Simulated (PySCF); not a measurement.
# One shape, several levels: doublet KNa−

Aim: a comparison of 5 runs (U-wB97X/def2-TZVPPD, UPBE0/def2-TZVPPD, USVWN5/def2-TZVPPD, UTPSS/def2-TZVPPD, UCCSD(T)/def2-TZVPPD) of doublet KNa−. The job is set up through a Python script.

Program for the calculation: PySCF 2.14.0.

3 further runs of the same task are left out: 3 set aside as unsound or not needed. Runs told in other sessions of the task aren't counted.

## (1) The system as given

The species is KNa− (2 atoms), meant as a doublet with charge -1. SMILES of the parent species: `[Na][K]`. Geometry: a GFN2-xTB relaxation, a rough one for these elements and not checked as a minimum. That shape belongs to the parent species and isn't relaxed for this state.

Bond lengths: Na1–K2 3.048 Å.

## (2) A single-point energy at U-wB97X/def2-TZVPPD (run 1)

Contents of mol.xyz:

```xyz
2

Na     0.000000     0.000000     0.000000
K      0.000000     0.000000     3.047590
```

Contents of input.py:

```python
from pyscf import gto, dft

mol = gto.M(
    atom='mol.xyz',
    max_memory=1860,
    spin=1,
    basis='def2-tzvppd',
    charge=-1,
    verbose=4,
)

ks = dft.UKS(mol)
ks.xc = 'wb97x'
ks.grids.level = 5
ks.conv_tol = 1e-10
ks.kernel()
if not ks.converged:
    ks = ks.newton().run(ks.mo_coeff, ks.mo_occ)

e_final = ks.e_tot
print('Final energy', e_final)
```

Launch:

```sh
$ OMP_NUM_THREADS=1 python input.py
```

Log:

```text
PySCF version 2.14.0

[... 50 lines left out ...]
WARN: HOMO -0.0331750744135535 >= LUMO -0.033175074413557
[... 66 lines left out ...]
converged SCF energy = -762.194909078788  <S^2> = 0.76573174  2S+1 = 2.0156704
Final energy -762.194909078788
```

It took 15 s on 1 thread of Arm Neoverse V1, shared host; peak memory 0.34 GiB.

## (3) A single-point energy at UPBE0/def2-TZVPPD (run 2)

Contents of input.py:

```python
from pyscf import gto, dft

mol = gto.Mole()
mol.atom = '''
Na     0.000000     0.000000     0.000000
K      0.000000     0.000000     5.759110
'''
mol.verbose = 4
mol.spin = 1
mol.unit = 'bohr'
mol.charge = -1
mol.basis = 'def2-tzvppd'
mol.max_memory = 1860
mol.build()

mf = dft.UKS(mol, xc='pbe0')
mf.conv_tol = 1e-10
mf.grids.level = 5
mf.kernel()
if not mf.converged:
    mf = mf.newton().run(mf.mo_coeff, mf.mo_occ)

e_final = mf.e_tot
print(f'total energy: {e_final:.8f} hartree')
```

Launch:

```sh
$ OMP_NUM_THREADS=1 python input.py
```

Log:

```text
PySCF version 2.14.0

[... 50 lines left out ...]
WARN: HOMO -0.0601042633208477 >= LUMO -0.0601042633208468
[... 54 lines left out ...]
converged SCF energy = -761.946141407486  <S^2> = 0.78534275  2S+1 = 2.0350359
total energy: -761.94614141 hartree
```

Wall time 9.6 s (1 thread of Arm Neoverse V1, shared host); peak memory 0.34 GiB.

Runs 3 to 4 aren't shown in full; the table further down has their settings and results.

## (4) A single-point energy at UCCSD(T)/def2-TZVPPD (run 5)

Contents of run.py:

```python
from pyscf import gto, scf, cc

mol = gto.M(
    atom='''
Na       0.000000       0.000000       0.000000
K        0.000000       0.000000       3.047590
''',
    verbose=3,
    charge=-1,
    basis='def2-tzvppd',
    max_memory=1860,
    spin=1,
)

mf = scf.UHF(mol)
mf.conv_tol = 1e-10
mf.kernel()
if not mf.converged:
    mf = mf.newton().run(mf.mo_coeff, mf.mo_occ)

mycc = cc.CCSD(mf, frozen=6)
mycc.kernel()
e_t = mycc.ccsd_t()
e_final = mycc.e_tot + e_t
print('E(%s) = %.9f' % ('CCSD(T)', e_final))
```

Launch:

```sh
$ OMP_NUM_THREADS=1 python run.py
```

Log:

```text
converged SCF energy = -761.002793136823  <S^2> = 0.99743316  2S+1 = 2.2337709
E(UCCSD) = -761.3728735558134  E_corr = -0.370080418990225
UCCSD(T) correction = -0.00644556596966585
E(CCSD(T)) = -761.379319122
```

Wall time 65 s (1 thread of Arm Neoverse V1, shared host); peak memory 0.84 GiB.

## (5) All runs side by side

```
run                 level  integration grid  frozen core orbitals  energy (Eh)  HOMO energy (eV)  LUMO energy (eV)   ⟨S²⟩  wall time
  1   U-wB97X/def2-TZVPPD                 5                     –  -762.194909             -0.39              1.82  0.766       15 s
  2     UPBE0/def2-TZVPPD                 5                     –  -761.946141              0.47              1.68  0.785      9.6 s
  3    USVWN5/def2-TZVPPD                 5                     –  -759.650855              0.84              1.16  0.756      5.4 s
  4     UTPSS/def2-TZVPPD                 5                     –  -762.246539              0.78              1.01  0.771       22 s
  5  UCCSD(T)/def2-TZVPPD                 –                     6  -761.379319             -0.49              2.54  0.997       65 s
```

## (6) Results

```
                                                         quantity          value
                                              run 5: total energy  -761.37932 Eh
run 5: HOMO energy (Hartree–Fock orbitals) (highest over α and β)       -0.49 eV
 run 5: LUMO energy (Hartree–Fock orbitals) (lowest over α and β)        2.54 eV
               run 5: correlation energy (6 core orbitals frozen)     -376.5 mEh
                                            run 5: (T) correction      -6.45 mEh
                         run 5: ⟨S²⟩ of the reference determinant          0.997
                                             run 5: T1 diagnostic          0.044
```

In words: Totals of different functionals can't be ranked against each other. In runs 2, 3, 4 the HOMO lies above zero, from self-interaction, a short basis or an electron that isn't bound. Spin contamination of the reference: run 5 ⟨S²⟩ = 1.00. All runs together took 2 min, the longest 65 s.
